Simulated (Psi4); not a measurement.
# C3H9BO3 (trimethyl borate), step by step, part 2 of 2

Psi4 1.11. The steps go on from the part before.

**4. The doublet cation: a structure relaxation at UPBE0/def2-SVP (density fitting) (run 3)**

The input, run.py:

```python
import psi4

psi4.set_memory(1600000000)
psi4.set_num_threads(1)
psi4.core.set_output_file('run.log', False)

mol = psi4.geometry("""
1 2
C      0.94407694    -1.23147026    -4.26754205
O     -0.31750611     0.32696797    -2.53187963
B     -0.00042519     0.00031747     0.00020409
O      1.55454351    -1.85428809     0.87262828
C      1.90440930    -2.21833627     3.47588475
O     -1.23791423     1.52820073     1.65931182
C     -2.84742988     3.44869538     0.79155903
H      3.01351035    -1.08870713    -4.07034724
H      0.42180199    -3.23433618    -4.02742400
H      0.41557723    -0.63160127    -6.18574257
H      2.70546420    -0.52617534     4.39058968
H      0.11308121    -2.67119780     4.43910273
H      3.22143880    -3.80395255     3.74049177
H     -1.83158114     4.83017399    -0.39223155
H     -4.42220102     2.68332228    -0.33812681
H     -3.63197991     4.43686907     2.44279416
units bohr
symmetry c1
""")

psi4.set_options({
    'reference': 'uks',
    'geom_maxiter': 50,
})

e, wfn = psi4.optimize('pbe0/def2-SVP', molecule=mol, return_wfn=True)
print(f'total energy {e:.8f} hartree = {e * 27.211386:.5f} eV')
print(mol.to_string(dtype='xyz', units='Angstrom'))
```

The run is started by

```console
$ python run.py
```

run.log:

```text
gradient() will perform analytic gradient computation.

   => Loading Basis Set <=

    Name: DEF2-SVP
    Role: ORBITAL
    Keyword: BASIS

         ---------------------------------------------------------
                                   SCF
                              UKS Reference
                        1 Threads,   1525 MiB Core
         ---------------------------------------------------------

  ==> Geometry <==

    Molecular point group: c1
    Full point group: C1

    Geometry (in Bohr), charge = 1, multiplicity = 2:

       Center              X                  Y                   Z               Mass
    ------------   -----------------  -----------------  -----------------  -----------------
         C            0.944085375523    -1.231456785826    -4.267552947450    12.000000000000
         O           -0.317497674477     0.326981444174    -2.531890527450    15.994914619570
         B           -0.000416754477     0.000330944174     0.000193192550    11.009305360000
[... 12 lines of this table left out ...]
         H           -3.631971474477     4.436882544174     2.442783262550     1.007825032230

  Running in c1 symmetry.

  Rotational constants: A =      0.08875  B =      0.08869  C =      0.04551 [cm^-1]
  Rotational constants: A =   2660.61802  B =   2658.95901  C =   1364.31266 [MHz]
  Nuclear repulsion =  318.581272393924451

  Charge       = 1
  Multiplicity = 2
  Electrons    = 55
  Nalpha       = 28
  Nbeta        = 27

  ==> Algorithm <==

  SCF Algorithm Type is DF.
  DIIS enabled.
  MOM disabled.
  Fractional occupation disabled.
  Guess Type is SAD.
  Energy threshold   = 1.00e-08
  Density threshold  = 1.00e-08
  Integral threshold = 1.00e-12

  ==> Primary Basis <==

  Basis Set: DEF2-SVP
    Blend: DEF2-SVP
    Number of shells: 69
    Number of basis functions: 143
    Number of Cartesian functions: 150
    Spherical Harmonics?: true
    Max angular momentum: 2

  ==> DFT Potential <==

   => LibXC <=

    Version 7.1.2

   => Composite Functional: PBE0 <=

    PBE0 Hyb-GGA Exchange-Correlation Functional

    Deriv               =              1
    GGA                 =           TRUE
    Meta                =          FALSE

    Exchange Hybrid     =           TRUE
    MP2 Hybrid          =          FALSE

   => Exchange Functionals <=

    0.7500   Perdew, Burke & Ernzerhof

   => Exact (HF) Exchange <=

    0.2500               HF

   => Correlation Functionals <=

    1.0000   Perdew, Burke & Ernzerhof

   => LibXC Density Thresholds  <==

    XC_HYB_GGA_XC_PBEH:  1.00E-15

   => Molecular Quadrature <=

    Radial Scheme          =       TREUTLER
    Pruning Scheme         =           NONE
    Nuclear Scheme         =       TREUTLER

    Blocking Scheme        =         OCTREE
    BS radius alpha        =              1
    Pruning alpha          =              1
    Radial Points          =             75
    Spherical Points       =            302
    Total Points           =         340995
    Total Blocks           =           2565
    Max Points             =            256
    Max Functions          =            138
    Weights Tolerance      =       1.00E-15

   => Loading Basis Set <=

    Name: (DEF2-SVP AUX)
    Role: JKFIT
    Keyword: DF_BASIS_SCF

  ==> Integral Setup <==

  DFHelper Memory: AOs need 0.108 GiB; user supplied 0.197 GiB.
  SCF_SUBTYPE=INCORE selected. In-core MEM_DF algorithm will be used.
  Using in-core AOs.

  ==> MemDFJK: Density-Fitted J/K Matrices <==

    J tasked:                   Yes
    K tasked:                   Yes
    wK tasked:                   No
    Memory [MiB]:               201
    Algorithm:                 Core
    Schwarz Cutoff:           1E-12
    Mask sparsity (%):       5.5553
    Fitting Condition:        1E-10

   => Auxiliary Basis Set <=

  Basis Set: (DEF2-SVP AUX)
    Blend: DEF2-UNIVERSAL-JKFIT
    Number of shells: 229
    Number of basis functions: 693
    Number of Cartesian functions: 815
    Spherical Harmonics?: true
    Max angular momentum: 4

  Cached 100.0% of DFT collocation blocks in 0.921 [GiB].

  Minimum eigenvalue in the overlap matrix is 9.8949576718E-03.
  Reciprocal condition number of the overlap matrix is 1.8248549387E-03.
    Using symmetric orthogonalization.

  ==> Pre-Iterations <==

  SCF Guess: Superposition of Atomic Densities via on-the-fly atomic UHF (no occupation information).

   -------------------------
    Irrep   Nso     Nmo
   -------------------------
     A        143     143
   -------------------------
    Total     143     143
   -------------------------

  ==> Iterations <==

                           Total Energy        Delta E     RMS |[F,P]|

[... 3 lines left out ...]
   @DF-UKS iter   3:  -369.22460397210989   -3.68297e-01   3.30755e-03 DIIS/ADIIS
[... 7 lines left out ...]
   @DF-UKS iter  11:  -369.31867362568704   -1.18006e-04   8.53049e-05 DIIS
[... 7 lines left out ...]
   @DF-UKS iter  19:  -369.31882984357890   -9.43601e-11   2.30470e-08 DIIS
[... 53 lines left out ...]
    Final Occupation by Irrep:
[... 16 lines left out ...]
    Total Energy =                       -369.3188298435863999
[... 156 lines left out ...]
	  Convergence Criteria     1.00e-06 *    3.00e-04 *             o    1.20e-03 *             o~
[... 144 lines left out ...]
   @DF-UKS iter   5:  -369.32274235364315   -5.39101e-06   2.50925e-05 DIIS
[... 7 lines left out ...]
   @DF-UKS iter  13:  -369.32274986394970   -2.56546e-09   6.22249e-08 DIIS
[... 15 lines left out ...]
   @S   Observed:                5.000000000E-01
[... 17 lines left out ...]
    VV10 Nonlocal Energy =                  0.0000000000000000
[... 124 lines left out ...]
	   Step    Total Energy     Delta E     Max Force     RMS Force      Max Disp      RMS Disp
[... 114 lines left out ...]
   @DF-UKS iter   4:  -369.32400770211535   -2.22500e-06   4.79117e-05 DIIS
[... 7 lines left out ...]
   @DF-UKS iter  12:  -369.32403581180449   -1.94730e-08   3.22774e-07 DIIS
[... 15 lines left out ...]
   @S   Expected:                5.000000000E-01
[... 17 lines left out ...]
    Empirical Dispersion Energy =           0.0000000000000000
[... 120 lines left out ...]
	Measures of convergence in internal coordinates in au.
[... 118 lines left out ...]
   @DF-UKS iter   3:  -369.32462404254073   -7.32168e-04   3.97725e-05 DIIS
[... 7 lines left out ...]
   @DF-UKS iter  11:  -369.32465595629805   -4.96109e-08   3.64489e-07 DIIS
[... 15 lines left out ...]
   @S^2 Observed:                7.574936410E-01
[... 17 lines left out ...]
    DFT Exchange-Correlation Energy =     -36.9877336774259575
[... 119 lines left out ...]
	                                 ==> Convergence Check <==
[... 113 lines left out ...]
   @DF-UKS iter   2:  -369.32429171113813    4.51711e-04   2.79347e-04 DIIS/ADIIS
[... 7 lines left out ...]
   @DF-UKS iter  10:  -369.32493885111967   -2.01132e-07   9.55264e-07 DIIS
[... 15 lines left out ...]
   @S^2 Observed:                7.570655696E-01
[... 17 lines left out ...]
    DFT Exchange-Correlation Energy =     -36.9898678422380556
[... 119 lines left out ...]
	                                 ==> Convergence Check <==
[... 113 lines left out ...]
   @DF-UKS iter   2:  -369.32498402759120   -2.18443e-06   2.98007e-05 DIIS
[... 7 lines left out ...]
   @DF-UKS iter  10:  -369.32499316423036   -3.39352e-08   4.29629e-07 DIIS
[... 15 lines left out ...]
   @S^2 Observed:                7.569221057E-01
[... 17 lines left out ...]
    DFT Exchange-Correlation Energy =     -36.9877705922447362
[... 109 lines left out ...]
    Weights Tolerance      =       1.00E-15
[... 27 lines left out ...]
   @DF-UKS iter   6:  -369.32859691130164   -4.58306e-07   2.96383e-06 DIIS
[... 7 lines left out ...]
   @DF-UKS iter  14:  -369.32859746371503   -2.25668e-11   1.15930e-08 DIIS
[... 15 lines left out ...]
   @S   Observed:                5.000000000E-01
[... 17 lines left out ...]
    VV10 Nonlocal Energy =                  0.0000000000000000
[... 124 lines left out ...]
	   Step    Total Energy     Delta E     Max Force     RMS Force      Max Disp      RMS Disp
[... 97 lines left out ...]
   @DF-UKS iter   4:  -369.32859758317369   -4.01161e-06   9.08098e-06 DIIS
[... 7 lines left out ...]
   @DF-UKS iter  12:  -369.32859943898427   -4.51337e-10   8.51831e-08 DIIS
[... 15 lines left out ...]
   @S^2 Observed:                7.570756882E-01
[... 17 lines left out ...]
    DFT Exchange-Correlation Energy =     -36.9875649409526659
[... 119 lines left out ...]
	                                 ==> Convergence Check <==
[... 113 lines left out ...]
   @DF-UKS iter   2:  -369.32860032059875   -2.95123e-06   5.70590e-06 DIIS
[... 7 lines left out ...]
   @DF-UKS iter  10:  -369.32860131888265   -1.21435e-09   9.18387e-08 DIIS
[... 15 lines left out ...]
   @S^2 Observed:                7.570554795E-01
[... 17 lines left out ...]
    DFT Exchange-Correlation Energy =     -36.9876917458526719
[... 119 lines left out ...]
	                                 ==> Convergence Check <==
[... 113 lines left out ...]
   @DF-UKS iter   2:  -369.32860205160119   -2.15513e-07   1.03916e-06 DIIS
[... 7 lines left out ...]
   @DF-UKS iter  10:  -369.32860208033526   -2.50111e-11   1.55587e-08 DIIS
[... 15 lines left out ...]
   @S   Observed:                5.000000000E-01
[... 38 lines left out ...]
    Final Occupation by Irrep:
              A
    DOCC [    27 ]
    SOCC [     1 ]
    NA   [    28 ]
    NB   [    27 ]

  @DF-UKS Final Energy:  -369.32860208034305

   => Energetics <=

    Nuclear Repulsion Energy =            315.5186027753125018
    One-Electron Energy =               -1118.2240820352981245
    Two-Electron Energy =                 470.3645754252423217
    DFT Exchange-Correlation Energy =     -36.9876982455997378
    Empirical Dispersion Energy =           0.0000000000000000
    VV10 Nonlocal Energy =                  0.0000000000000000
    Total Energy =                       -369.3286020803430461

  UHF NO Occupations:
  HONO-2 :   26  A 1.9996577
  HONO-1 :   27  A 1.9975449
  HONO-0 :   28  A 1.0000000
  LUNO+0 :   29  A 0.0024551
  LUNO+1 :   30  A 0.0003423
  LUNO+2 :   31  A 0.0002864
  LUNO+3 :   32  A 0.0001676

Computation Completed

Properties will be evaluated at   0.000000,   0.000000,   0.000000 [a0]

Properties computed using the SCF density matrix

 Multipole Moments:

 ------------------------------------------------------------------------------------
     Multipole            Electronic (a.u.)      Nuclear  (a.u.)        Total (a.u.)
 ------------------------------------------------------------------------------------

 L = 1.  Multiply by 2.5417464519 to convert [e a0] to [Debye]
 Dipole X            :         -0.7990196           -0.0094943           -0.8085138
 Dipole Y            :          0.7311036            0.0260078            0.7571114
 Dipole Z            :          0.1950711            0.0923047            0.2873758
 Magnitude           :                                                    1.1443326

 ------------------------------------------------------------------------------------

	total time  =         29 seconds =       0.48 minutes

         ------------------------------------------------------------
                                   SCF GRAD
         ------------------------------------------------------------

  ==> Geometry <==

    Molecular point group: c1
    Full point group: C1

    Geometry (in Bohr), charge = 1, multiplicity = 2:

       Center              X                  Y                   Z               Mass
    ------------   -----------------  -----------------  -----------------  -----------------
         C            1.324078307305    -0.897118143774    -4.362252136034    12.000000000000
         O           -0.138229705646     0.377088698146    -2.525318698290    15.994914619570
         B            0.077028395481    -0.086303273489    -0.042569115476    11.009305360000
[... 12 lines of this table left out ...]
         H           -2.911055671301     4.989890670340     1.566381707678     1.007825032230

  Nuclear repulsion =  315.518602775312502

   => Molecular Quadrature <=

    Radial Scheme          =       TREUTLER
    Pruning Scheme         =           NONE
    Nuclear Scheme         =       TREUTLER

    Blocking Scheme        =         OCTREE
    BS radius alpha        =              1
    Pruning alpha          =              1
    Radial Points          =             75
    Spherical Points       =            302
    Total Points           =         341241
    Total Blocks           =           2566
    Max Points             =            256
    Max Functions          =            138
    Weights Tolerance      =       1.00E-15

  -Total Gradient:
     Atom            X                  Y                   Z
    ------   -----------------  -----------------  -----------------
       1       -0.000064343973     0.000087424313     0.000032535575
       2        0.000043314070    -0.000023240683    -0.000026985390
       3        0.000028859695    -0.000049774105    -0.000010155238
[... 12 lines of this table left out ...]
      16        0.000003629765     0.000009036198     0.000013538983

	total time  =          6 seconds =       0.10 minutes

    			-----------------------------------------

    			 OPTKING 3.0: for geometry optimizations

    			        with contributions from

    			-----------------------------------------

	                            ===> Fragment 1 <==

	 Z (Atomic Numbers)          Masses                          Geom
	       6.000000            12.000000          1.32407831 -0.89711814 -4.36225214
	       8.000000            15.994915         -0.13822971  0.37708870 -2.52531870
	       5.000000            11.009305          0.07702840 -0.08630327 -0.04256912
[... 12 lines of this table left out ...]
	       1.000000             1.007825         -2.91105567  4.98989067  1.56638171

	 - Coordinate -           - BOHR/RAD -       - ANG/DEG -
	 R(1,2)           =         2.671380           1.413634
	 R(1,8)           =         2.080645           1.101030
	 R(1,9)           =         2.089836           1.105893
[... 50 lines of this table left out ...]
	 D(5,4,3,6)       =        -0.107215          -6.142992

	        --- Internal Coordinate Step in ANG or DEG, aJ/ANG or AJ/DEG ---
	-------------------------------------------------------------------------------
	           Coordinate      Previous         Force          Change          New
	           ----------      --------        ------          ------        ------
	               R(1,2)       1.41363        0.00049        0.00011       1.41375
	               R(1,8)       1.10103       -0.00011       -0.00006       1.10097
	               R(1,9)       1.10589       -0.00008       -0.00002       1.10587
[... 50 lines of this table left out ...]
	           D(5,4,3,6)      -6.14299       -0.00000        0.04723      -6.09576
	-------------------------------------------------------------------------------

	                                 ==> Convergence Check <==

	Measures of convergence in internal coordinates in au.

	Criteria marked as inactive (o), active & met (*), and active & unmet ( ).

	----------------------------------------------------------------------------------------------
	   Step    Total Energy     Delta E     Max Force     RMS Force      Max Disp      RMS Disp
	----------------------------------------------------------------------------------------------
	  Convergence Criteria     1.00e-06 *    3.00e-04 *             o    1.20e-03 *             o
	----------------------------------------------------------------------------------------------
	    30    -369.32860208   -7.61e-07 *    5.89e-05 *    1.55e-05 o    3.67e-03      1.05e-03 o  ~
	----------------------------------------------------------------------------------------------

Next Geometry in Ang
	Fragment 1 (Ang)

	    C   0.7001437929  -0.4753748301  -2.3086106880
	    O  -0.0734360885   0.1990765908  -1.3363100126
	    B   0.0407836132  -0.0458801275  -0.0225184383
[... 12 lines of this table left out ...]
	    H  -1.5402942757   2.6398485759   0.8304853793

    Final optimized geometry and variables:
    Molecular point group: c1
    Full point group: C1

    Geometry (in Bohr), charge = 1, multiplicity = 2:

    C            1.324078307305    -0.897118143774    -4.362252136034
    O           -0.138229705646     0.377088698146    -2.525318698290
    B            0.077028395481    -0.086303273489    -0.042569115476
[... 12 lines of this table left out ...]
    H           -2.911055671301     4.989890670340     1.566381707678

[set-up sections that repeat, and orbital energies of the middle runs, are left out above]
```

Wall time 23 min (1 thread of AMD EPYC 7R43 (Zen 3), shared host); peak memory 1.5 GiB.

Step by step:

| step | energy from the first frame kept (eV) | largest force (eV/Å) |
| --- | --- | --- |
| 0 | 0.0000 | 1.8554 |
| 2 | -0.1417 | 0.8192 |
| 4 | -0.1662 | 0.1957 |
| 6 | -0.1693 | 0.1623 |
| 8 | -0.1760 | 0.3037 |
| 10 | -0.1720 | 0.8126 |
| 12 | -0.2013 | 0.8492 |
| 14 | -0.2521 | 0.4341 |
| 16 | -0.2636 | 0.0469 |
| 18 | -0.2648 | 0.0225 |
| 20 | -0.2651 | 0.0129 |
| 22 | -0.2653 | 0.0260 |
| 24 | -0.2657 | 0.0253 |
| 26 | -0.2658 | 0.0120 |
| 28 | -0.2659 | 0.0053 |
| 29 | -0.2659 | 0.0058 |

After the run. Bond lengths: C1–O2 1.414 Å, O2–B3 1.341 Å, B3–O4 1.325 Å, O4–C5 1.417 Å, B3–O6 1.435 Å, O6–C7 1.368 Å, C1–H8 1.101 Å, C1–H9 1.106 Å, C1–H10 1.097 Å, C5–H11 1.100 Å, C5–H12 1.099 Å, C5–H13 1.099 Å, C7–H14 1.096 Å, C7–H15 1.118 Å, C7–H16 1.117 Å. Some angles: C1–O2–B3 122.7°, O2–B3–O4 127.3°, O2–B3–O6 114.2°, O4–B3–O6 118.5°, B3–O4–C5 129.9°, B3–O6–C7 125.1°, O2–C1–H8 111.1°, O2–C1–H9 109.1°, O2–C1–H10 108.1°, O4–C5–H11 108.0°.

**5. What came out**

The summary covers parts 1 to 2.

```
                                                               quantity          value
                          run 1, PBE0/def2-SVP: total energy at the end  -369.68790 Eh
                                    run 1, PBE0/def2-SVP: dipole moment         0.00 D
                                      run 1, PBE0/def2-SVP: HOMO energy       -7.98 eV
                                      run 1, PBE0/def2-SVP: LUMO energy        1.96 eV
                                    run 1, PBE0/def2-SVP: HOMO–LUMO gap        9.94 eV
                                    doublet cation, run 2: total energy  -369.31883 Eh
              doublet cation, run 2: HOMO energy (highest over α and β)      -13.09 eV
               doublet cation, run 2: LUMO energy (lowest over α and β)      -12.08 eV
                                            doublet cation, run 2: ⟨S²⟩          0.759
                         doublet cation, run 3: total energy at the end  -369.32860 Eh
              doublet cation, run 3: HOMO energy (highest over α and β)      -13.01 eV
               doublet cation, run 3: LUMO energy (lowest over α and β)      -11.59 eV
                                            doublet cation, run 3: ⟨S²⟩          0.757
adiabatic ionisation energy (to the doublet cation, no zero-point term)       9.777 eV
```

**Reading.** The adiabatic ionisation energy (to the doublet cation, no zero-point term) is 9.78 eV (943 kJ/mol). The optimisation (run 1, PBE0/def2-SVP) took 6 steps and changed the energy by -0.017 eV. The optimisation (doublet cation, run 3) took 30 steps and changed the energy by -0.266 eV.
